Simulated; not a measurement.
# Zr3Si2: the cost of one run

Method: DFT PBE, scalar-relativistic, plane waves, PAW.

2 further runs of the same task are left out: 2 set aside as unsound or not needed. Runs told in other sessions of the task aren't counted.

## (1) The structure to begin with

It takes space group P4/mbm (No. 127, tetragonal). Conventional cell: a = 7.121 Å, b = 7.121 Å, c = 3.695 Å, α = 90.00°, β = 90.00°, γ = 90.00°. Zr (site symmetry m2m) is surrounded by 6 Si at 2.76 to 2.83 Å. Around Zr (site symmetry 4/m) lie 4 Si at 2.83 Å and 8 Zr at 3.22 Å. Si (site symmetry m2m) has 1 Si at 2.47 Å and 8 Zr at 2.76 to 2.83 Å in its first shell of neighbours.

As a file:

```cif
data_structure
_symmetry_space_group_name_H-M 'P 1'
_symmetry_Int_Tables_number 1
_cell_length_a 7.1215
_cell_length_b 7.1215
_cell_length_c 3.6949
_cell_angle_alpha 90.000
_cell_angle_beta 90.000
_cell_angle_gamma 90.000
_cell_volume 187.39
loop_
_atom_site_label
_atom_site_type_symbol
_atom_site_fract_x
_atom_site_fract_y
_atom_site_fract_z
_atom_site_occupancy
Zr1 Zr 0.17413 0.67413 0.50000 1
Zr2 Zr 0.82587 0.32587 0.50000 1
Zr3 Zr 0.32587 0.17413 0.50000 1
Zr4 Zr 0.67413 0.82587 0.50000 1
Zr5 Zr 0.00000 0.00000 0.00000 1
Zr6 Zr 0.50000 0.50000 0.00000 1
Si1 Si 0.62241 0.12241 0.00000 1
Si2 Si 0.37759 0.87759 0.00000 1
Si3 Si 0.87759 0.62241 0.00000 1
Si4 Si 0.12241 0.37759 0.00000 1
```

It goes back to an entry of the Materials Project, which need not be the stable form.

This cell was relaxed beforehand with the same method: volume 18.74 Å³/atom, gap on the mesh none (metal).

Reference energy of this cell: -27655.2167 eV (10 atoms, 6×6×10 mesh, zero smearing).

## (2) Cell: Si and Zr exchanged on 2 pairs of sites drawn at random in a supercell of the crystal

In a supercell of the relaxed crystal with 20 atoms, 2 Si and as many Zr trade places (25 % of the Si sites); all atoms are shaken by 0.02 Å.

The cell holds 12 Zr, 8 Si: a = 7.390 Å, b = 8.023 Å, c = 8.023 Å, α = 77.75°, β = 62.58°, γ = 62.58°.

## (3) Relaxation without symmetry, coarse mesh

Cell and atoms move without symmetry, on a coarse mesh with loose thresholds.

File input.yaml:

```yaml
crystal:
  lattice:
    - [0.0, 0.0, 7.3897020225]
    - [0.0, 7.1214627234, 3.6948510112]
    - [-7.1214627234, 0.0, 3.6948510112]
  atoms:
    - { symbol: Zr, position: [0.9969500928, 0.6751441939, 0.8272507434] }
    - { symbol: Zr, position: [0.4934656425, 0.675193486, 0.8267186157] }
    - { symbol: Zr, position: [0.4988428303, 0.3244993874, 0.1747176502] }
    - { symbol: Zr, position: [0.9971874225, 0.3258055726, 0.1765281311] }
    - { symbol: Si, position: [0.3281511883, 0.1762940882, 0.6754226405] }
    - { symbol: Zr, position: [0.8221634163, 0.174864004, 0.6791982824] }
    - { symbol: Zr, position: [0.1746560503, 0.8288416541, 0.3259436783] }
    - { symbol: Zr, position: [0.6755909786, 0.823940962, 0.3271327722] }
    - { symbol: Zr, position: [0.9993708335, 0.0028486655, 0.0030972338] }
    - { symbol: Zr, position: [0.5012019189, 0.9984692915, 0.0024563302] }
    - { symbol: Zr, position: [0.0037251358, 0.4978155851, 0.5029277014] }
    - { symbol: Si, position: [0.5049808343, 0.5020942883, 0.4953356909] }
    - { symbol: Si, position: [0.2449278359, 0.1219245552, 0.3792838792] }
    - { symbol: Si, position: [0.7526636019, 0.125787859, 0.3748897045] }
    - { symbol: Si, position: [0.7510278418, 0.8780505059, 0.622071384] }
    - { symbol: Si, position: [0.2530036144, 0.876826552, 0.6204397386] }
    - { symbol: Si, position: [0.1210666592, 0.6165574239, 0.1248839441] }
    - { symbol: Si, position: [0.6278570404, 0.6224608208, 0.1212994095] }
    - { symbol: Zr, position: [0.8673840116, 0.3759742356, 0.8801530374] }
    - { symbol: Zr, position: [0.3770813317, 0.3775650862, 0.8753453731] }
  symmetry: { detect: false }
basis:
  ecutwfc: 420
kpoints:
  mp_grid: { grid: [2, 2, 2], shift: [0.5, 0.5, 0.5] }
hamiltonian:
  xc: pbe
scf:
  occupations: { method: gaussian, width: 0.1 }
  lower_state_search: "off"
output:
  forces: true
  stress: true
  eigenvalues: true
relax:
  adjacent_minimum: "off"
  f_tol: 0.04
  max_steps: 50
  cell: { stress_tol: 0.3 }
```

Run with:

```bash
> dft run input.yaml --threads 4 --pin off --max-ram 9216MiB --backend cpu --events-out ev --progress --plain --runs-dir out
```

What time and memory should one allow on 4 threads of Arm Neoverse V1, shared host?

About 2.2 min, with a peak of 1.1 GiB.
